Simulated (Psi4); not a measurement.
# SiF3 (trifluorosilyl): UPBE/6-311+G(d,p) (sweep point 3)

Aim: the vertical doublet–quartet gap of SiF3 (trifluorosilyl) at UPBE/6-311+G** (sweep point 3), from 2 runs. 

The results are computed with Psi4 1.11.

4 further runs of the same task are left out: 4 set aside as unsound or not needed.

## Step 1: Starting point

SiF3: 4 atoms, total charge 0, spin state doublet. SMILES: `F[Si](F)F`. The coordinates come from a PBE0-D4/def2-TZVP relaxation.

Bond lengths: F1–Si2 1.581 Å, Si2–F3 1.581 Å, Si2–F4 1.581 Å. Angles: F1–Si2–F3 107.9°, F1–Si2–F4 107.9°, F3–Si2–F4 107.9°.

## Step 2: The energy at UPBE/6-311+G(d,p) (sweep point 3)

File f3si.inp:

```
memory 1600 mb

molecule m {
  0 2
  F      1.48315155    -0.95816673     2.17639758
  Si    -0.53432006     0.40262505     0.44272504
  F     -1.87887910    -1.68610813    -1.21762613
  F      0.93004761     2.24164982    -1.40149648
  units au
  symmetry c1
}

set {
  reference            uks
  puream               true
  scf_type             pk
  dft_radial_points    35
  dft_spherical_points 110
  maxiter              100
}

energy('pbe/6-311+G**')
```

The run is started by

```
psi4 -n 1 f3si.inp f3si.out
```

f3si.out:

```text
[...]
  Running in c1 symmetry.
[...]
  Nuclear repulsion =  176.798451345898798
[...]
  Multiplicity = 2
[...]
  Nalpha       = 21
  Nbeta        = 20
[...]
    Number of basis functions: 96
[...]
   @UKS iter   1:  -588.66046175676001   -2.12705e-01   7.95658e-03 ADIIS/DIIS
[...]
   @UKS iter   8:  -588.81950458605991   -1.20296e-07   5.03923e-07 DIIS
[...]
   @S^2 Observed:                7.511373589E-01
[...]
    Orbital Energies [Eh]
    ---------------------
    Alpha Occupied:
       1A    -65.519176     2A    -24.287851     3A    -24.287402
       4A    -24.287309     5A     -5.172126     6A     -3.583204
       7A     -3.583189     8A     -3.583053     9A     -1.154054
      10A     -1.127434    11A     -1.127400    12A     -0.549265
      13A     -0.480960    14A     -0.480891    15A     -0.452699
      16A     -0.426932    17A     -0.426889    18A     -0.403087
      19A     -0.402994    20A     -0.385459    21A     -0.246903
    Alpha Virtual:
      22A     -0.017835    23A     -0.017802    24A     -0.003326
      25A      0.012347    26A      0.056135    27A      0.056141
[...]
  @UKS Final Energy:  -588.81950458605991
   => Energetics <=
    Nuclear Repulsion Energy =            176.7984513458987976
    One-Electron Energy =               -1170.6553097667963357
    Two-Electron Energy =                 457.0397069226507938
    DFT Exchange-Correlation Energy =     -52.0023530878131552
    Empirical Dispersion Energy =           0.0000000000000000
    VV10 Nonlocal Energy =                  0.0000000000000000
    Total Energy =                       -588.8195045860599066
[...]
 Multipole Moments:
 ------------------------------------------------------------------------------------
     Multipole            Electronic (a.u.)      Nuclear  (a.u.)        Total (a.u.)
 ------------------------------------------------------------------------------------
 L = 1.  Multiply by 2.5417464519 to convert [e a0] to [Debye]
 Dipole X            :          0.0348965           -0.3567990           -0.3219025
 Dipole Y            :         -0.0260699            0.2688580            0.2427881
 Dipole Z            :         -0.0291170            0.2956353            0.2665182
 Magnitude           :                                                    0.4833211
[...]
```

It took 5.1 s on 1 thread of Intel Xeon at 2.70GHz, shared host; peak memory 0.39 GiB.

## Step 3: The quartet, same level

File calc.in:

```
memory 1600 MB

molecule geom {
  0 4
  F      1.48315155    -0.95816673     2.17639758
  Si    -0.53432006     0.40262505     0.44272504
  F     -1.87887910    -1.68610813    -1.21762613
  F      0.93004761     2.24164982    -1.40149648
  units au
  symmetry c1
}

set globals {
  reference            uks
  puream               true
  scf_type             pk
  dft_radial_points    35
  dft_spherical_points 110
  maxiter              100
}

energy_value, wavefunction = energy("pbe/6-311+G**", return_wfn=True)
```

The run is started by

```
psi4 -i calc.in -o calc.out -n 1
```

calc.out:

```text
[...]
  Running in c1 symmetry.
[...]
  Nuclear repulsion =  176.798451345898798
[...]
  Multiplicity = 4
[...]
  Nalpha       = 22
  Nbeta        = 19
[...]
    Number of basis functions: 96
[...]
   @UKS iter   1:  -588.37767493943693    7.00818e-02   5.12267e-03 DIIS/ADIIS
[...]
   @UKS iter  18:  -588.44045871029789   -2.32316e-08   1.99950e-07 DIIS
[...]
   @S^2 Observed:                3.752297212E+00
[...]
    Orbital Energies [Eh]
    ---------------------
    Alpha Occupied:
       1A    -65.546178     2A    -24.395703     3A    -24.395033
       4A    -24.391911     5A     -5.200645     6A     -3.613345
       7A     -3.611260     8A     -3.610018     9A     -1.247820
      10A     -1.224241    11A     -1.222555    12A     -0.624902
      13A     -0.568090    14A     -0.567053    15A     -0.529523
      16A     -0.529209    17A     -0.526402    18A     -0.501941
      19A     -0.488284    20A     -0.487410    21A     -0.267248
      22A     -0.054955
    Alpha Virtual:
      23A     -0.050391    24A     -0.049102    25A      0.001490
[...]
  @UKS Final Energy:  -588.44045871029789
   => Energetics <=
    Nuclear Repulsion Energy =            176.7984513458987976
    One-Electron Energy =               -1167.5794156547685816
    Two-Electron Energy =                 454.1723100759490421
    DFT Exchange-Correlation Energy =     -51.8318044773770694
    Empirical Dispersion Energy =           0.0000000000000000
    VV10 Nonlocal Energy =                  0.0000000000000000
    Total Energy =                       -588.4404587102978894
[...]
 Multipole Moments:
 ------------------------------------------------------------------------------------
     Multipole            Electronic (a.u.)      Nuclear  (a.u.)        Total (a.u.)
 ------------------------------------------------------------------------------------
 L = 1.  Multiply by 2.5417464519 to convert [e a0] to [Debye]
 Dipole X            :          0.5946527           -0.3567990            0.2378537
 Dipole Y            :         -0.7803452            0.2688580           -0.5114872
 Dipole Z            :         -0.8581569            0.2956353           -0.5625216
 Magnitude           :                                                    0.7966330
[...]
```

Wall time 7.8 s (1 thread of Intel Xeon at 2.70GHz, shared host); peak memory 0.39 GiB.

## Step 4: Results

At UPBE/6-311+G** (sweep point 3):

| quantity | value |
| --- | --- |
| doublet: total energy | -588.81950 Eh |
| doublet: dipole moment | 1.23 D |
| doublet: HOMO energy (highest over α and β) | -6.72 eV |
| doublet: LUMO energy (lowest over α and β) | -4.66 eV |
| doublet: ⟨S²⟩ | 0.751 |
| quartet: total energy | -588.44046 Eh |
| quartet: dipole moment | 2.02 D |
| quartet: HOMO energy (highest over α and β) | -1.50 eV |
| quartet: ⟨S²⟩ | 3.752 |
| vertical energy of the quartet above the doublet | 10.314 eV |

**Reading.** At this shape the quartet lies 10.31 eV (995 kJ/mol) above the doublet.
